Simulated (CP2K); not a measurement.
**AM1 run of C2H6BFOSi (SMILES OC1([SiH2]F)BC1)**

What is the vertical ionisation energy of C2H6BFOSi at AM1? 

Program for the calculation: CP2K 2026.2.

1 further run of the same task is left out (set aside as unsound or not needed).

### Step 1. The system as given

The species is C2H6BFOSi (12 atoms), meant as a singlet with charge 0. SMILES: `OC1([SiH2]F)BC1`. Geometry: a rough force-field guess. This is one conformer, not always the lowest.

Bond lengths: O1–C2 1.374 Å, C2–Si3 1.873 Å, Si3–F4 1.593 Å, C2–B5 1.608 Å, C2–C6 1.475 Å, B5–C6 1.599 Å, O1–H7 1.032 Å, Si3–H8 1.454 Å, Si3–H9 1.539 Å, B5–H10 1.191 Å, C6–H11 1.126 Å, C6–H12 1.102 Å. Some angles: O1–C2–Si3 117.7°, O1–C2–B5 115.3°, O1–C2–C6 112.5°, Si3–C2–B5 118.2°, Si3–C2–C6 118.9°, B5–C2–C6 62.3°, C2–Si3–F4 110.3°, C2–B5–C6 54.7°, C2–C6–B5 62.9°, C2–O1–H7 103.0°.

### Step 2. Energy and forces at AM1

Input file qs.inp:

```
&force_eval
  method Quickstep
  &dft
    &qs
      method AM1
      eps_default 1.0E-10
      &se
        &coulomb
          cutoff [angstrom] 50
          rc_range [angstrom] 0
        &end
        &exchange
          cutoff [angstrom] 50
          rc_range [angstrom] 0
        &end
      &end
    &end
    &poisson
      periodic NONE
      poisson_solver ANALYTIC
    &end
    &scf
      scf_guess ATOMIC
      eps_scf 1.0E-07
      max_scf 80
      added_mos 2
      &diagonalization
        algorithm STANDARD
      &end
      &mixing
        method DIRECT_P_MIXING
        alpha 0.4
      &end
    &end
    &print
      &moments
        periodic F
        reference COM
        max_moment 1
      &end
      &mo ON
        energies T
        occupation_numbers T
        ndigits 6
        &each
          qs_scf 0
        &end
        add_last NUMERIC
      &end
      &hirshfeld OFF
      &end
    &end
  &end
  &subsys
    &cell
      abc 14.2 14.7 14
      periodic NONE
    &end
    &coord
      O     -0.765500    -0.466400    -1.556600
      C     -0.102900    -0.077100    -0.418000
      Si    -0.772400    -0.675100     1.226200
      F     -2.219200    -0.062100     1.490600
      B      0.573100     1.380700    -0.479200
      C      1.357400    -0.007000    -0.610900
      H     -1.669300     0.026600    -1.480000
      H     -0.740500    -2.129100     1.233000
      H      0.151400    -0.195000     2.359500
      H      0.526500     2.568200    -0.398600
      H      1.987300    -0.238700     0.293000
      H      1.751100    -0.180100    -1.625000
    &end
    &topology
      &center_coordinates
      &end
    &end
  &end
  &print
    &forces ON
    &end
  &end
&end

&global
  project qs
  run_type ENERGY_FORCE
  print_level MEDIUM
&end
```

The run is started by

```console
OMP_NUM_THREADS=1 cp2k.psmp -i qs.inp -o qs.out
```

Output (excerpt; [...] marks lines left out):

```text
CP2K| version string:                                       CP2K version 2026.2
[...]
 GLOBAL| Method name                                                        CP2K
[...]
 GLOBAL| Run type                                                   ENERGY_FORCE
[...]
                             - Atoms:                                         12
[...]
                             - Spherical basis functions:                     30
[...]
 Number of electrons:                                                         34
[...]
     1 P_Mix/Diag. 0.40E+00    0.0     0.81689385       -39.6965753101 -3.97E+01
[...]
    20 DIIS/Diag.  0.54E-07    0.0     0.00000010       -47.6487400100 -1.85E-13
  *** SCF run converged in    20 steps ***
  Core-core repulsion energy [eV]:                           2696.41455454763945
  Core Hamiltonian energy [eV]:                             -2104.53499294480525
  Two-electron integral energy [eV]:                        -3776.93543259359103
  Electronic energy [eV]:                                   -3993.00270924160077
  Total energy [eV]:                                        -1296.58815469396131
  Atomic reference energy [eV]:                              1293.48299436222442
  Heat of formation [kcal/mol]:                               -71.60670402911886
[...]
 SE_DIPOLE| Moment [Debye]         -0.80269916      -1.86355961      -0.51039527
 SE_DIPOLE| Derivative [a.u.]       0.00000000       0.00000000       0.00000000
 ENERGY| Total FORCE_EVAL ( QS ) energy [hartree]            -47.648740010022067
 FORCES| Atomic forces [hartree/bohr]
 FORCES|   Atom     x               y               z               |f|
 FORCES|      1 -6.25181104E-02  1.10456570E-02 -1.85901618E-02   6.61522092E-02
 FORCES|      2 -1.42585913E-02  4.05876552E-02  4.07989188E-02   5.92892652E-02
 FORCES|      3  5.14028155E-02 -1.01905163E-03 -3.32649097E-03   5.15204178E-02
 FORCES|      4 -3.01356102E-02  1.01298181E-02  4.41277297E-03   3.20973641E-02
 FORCES|      5  1.23393682E-02 -6.56210514E-02  2.20641932E-03   6.68075646E-02
 FORCES|      6  2.30831360E-02  6.33928444E-02  1.66552184E-02   6.94901445E-02
 FORCES|      7  3.60631534E-02 -2.34700722E-02 -8.47506795E-03   4.38545562E-02
 FORCES|      8 -2.35566358E-03 -5.92693820E-04  1.60731735E-03   2.91271453E-03
 FORCES|      9 -1.28295105E-02 -7.22561347E-03 -1.88961679E-02   2.39556045E-02
 FORCES|     10 -8.19275963E-04 -1.40123501E-02 -2.87948629E-03   1.43285941E-02
 FORCES|     11 -4.12611915E-03 -5.12476324E-03 -1.86699125E-02   1.97952947E-02
 FORCES|     12  4.15440799E-03 -8.09037893E-03  5.15664054E-03   1.04548687E-02
 FORCES| Sum    -1.43288159E-15  1.04083409E-17 -7.84095011E-16
[...]
```

Wall time 0.42 s (1 thread of Arm Neoverse N1, shared host); peak memory 0.14 GiB.

### Step 3. The doublet cation

Input file job.inp:

```
&GLOBAL
  PROJECT_NAME job
  RUN_TYPE ENERGY_FORCE
  PRINT_LEVEL MEDIUM
&END GLOBAL
&FORCE_EVAL
  METHOD QUICKSTEP
  &DFT
    CHARGE 1
    MULTIPLICITY 2
    UNRESTRICTED_KOHN_SHAM T
    &QS
      METHOD AM1
      EPS_DEFAULT 1.0E-10
      &SE
        &COULOMB
          CUTOFF [angstrom] 50
          RC_RANGE [angstrom] 0
        &END COULOMB
        &EXCHANGE
          CUTOFF [angstrom] 50
          RC_RANGE [angstrom] 0
        &END EXCHANGE
      &END SE
    &END QS
    &POISSON
      PERIODIC NONE
      POISSON_SOLVER ANALYTIC
    &END POISSON
    &SCF
      SCF_GUESS ATOMIC
      EPS_SCF 1.0E-07
      MAX_SCF 100
      ADDED_MOS 2
      &DIAGONALIZATION
        ALGORITHM STANDARD
      &END DIAGONALIZATION
      &MIXING
        METHOD DIRECT_P_MIXING
        ALPHA 0.4
      &END MIXING
    &END SCF
    &PRINT
      &MOMENTS
        PERIODIC F
        REFERENCE COM
        MAX_MOMENT 1
      &END MOMENTS
      &MO ON
        ENERGIES T
        OCCUPATION_NUMBERS T
        NDIGITS 6
        &EACH
          QS_SCF 0
        &END EACH
        ADD_LAST NUMERIC
      &END MO
      &HIRSHFELD OFF
      &END HIRSHFELD
    &END PRINT
  &END DFT
  &SUBSYS
    &CELL
      ABC 14.2 14.7 14
      PERIODIC NONE
    &END CELL
    &COORD
      O     -0.765500    -0.466400    -1.556600
      C     -0.102900    -0.077100    -0.418000
      Si    -0.772400    -0.675100     1.226200
      F     -2.219200    -0.062100     1.490600
      B      0.573100     1.380700    -0.479200
      C      1.357400    -0.007000    -0.610900
      H     -1.669300     0.026600    -1.480000
      H     -0.740500    -2.129100     1.233000
      H      0.151400    -0.195000     2.359500
      H      0.526500     2.568200    -0.398600
      H      1.987300    -0.238700     0.293000
      H      1.751100    -0.180100    -1.625000
    &END COORD
    &TOPOLOGY
      &CENTER_COORDINATES
      &END CENTER_COORDINATES
    &END TOPOLOGY
  &END SUBSYS
  &PRINT
    &FORCES ON
    &END FORCES
  &END PRINT
&END FORCE_EVAL
```

The run is started by

```console
OMP_NUM_THREADS=1 cp2k.psmp -i job.inp -o job.out
```

Output (excerpt; [...] marks lines left out):

```text
CP2K| version string:                                       CP2K version 2026.2
[...]
 GLOBAL| Method name                                                        CP2K
[...]
 GLOBAL| Run type                                                   ENERGY_FORCE
[...]
                             - Atoms:                                         12
[...]
                             - Spherical basis functions:                     30
[...]
 Number of electrons:                                                         17
[...]
     1 P_Mix/Diag. 0.40E+00    0.0     0.41163868       -39.2254163256 -3.92E+01
[...]
    29 DIIS/Diag.  0.23E-07    0.0     0.00000004       -47.3424618513 -2.84E-14
  *** SCF run converged in    29 steps ***
  Core-core repulsion energy [eV]:                           2696.41455454763945
  Core Hamiltonian energy [eV]:                             -2074.96966188205124
  Two-electron integral energy [eV]:                        -3819.39758963350187
  Electronic energy [eV]:                                   -3984.66845669880195
  Total energy [eV]:                                        -1288.25390215116249
  Atomic reference energy [eV]:                              1293.48299436222442
  Heat of formation [kcal/mol]:                               120.58574060459240
[...]
 SE_DIPOLE| Moment [Debye]         -3.83059697      -3.79326386       1.97507097
 SE_DIPOLE| Derivative [a.u.]       0.00000000       0.00000000       0.00000000
 ENERGY| Total FORCE_EVAL ( QS ) energy [hartree]            -47.342461851339166
[...]
```

Run time: 0.5 s. Hardware: 1 thread of Arm Neoverse N1, shared host; peak memory 0.14 GiB.

### Step 4. What came out

Level: AM1.

| quantity | value |
| --- | --- |
| singlet C2H6BFOSi: total energy | -47.64874 Eh |
| singlet C2H6BFOSi: dipole moment | 2.09 D |
| singlet C2H6BFOSi: HOMO energy | -8.80 eV |
| singlet C2H6BFOSi: LUMO energy | 0.88 eV |
| singlet C2H6BFOSi: HOMO–LUMO gap | 9.67 eV |
| singlet C2H6BFOSi: heat of formation at this unrelaxed shape | -71.6 kcal/mol |
| singlet C2H6BFOSi: largest force on an atom | 3.573 eV/Å |
| doublet cation: total energy | -47.34246 Eh |
| doublet cation: HOMO energy (highest over α and β) | -15.43 eV |
| doublet cation: LUMO energy (lowest over α and β) | -7.86 eV |
| doublet cation: heat of formation at this unrelaxed shape | 120.6 kcal/mol |
| doublet cation: largest force on an atom | 2.584 eV/Å |
| vertical ionisation energy (to the doublet cation) | 8.334 eV |

**Reading.** The vertical ionisation energy comes to 8.33 eV (804 kJ/mol). The largest force (singlet C2H6BFOSi) is 3.57 eV/Å: the shape isn't a stationary point for this species at this level.
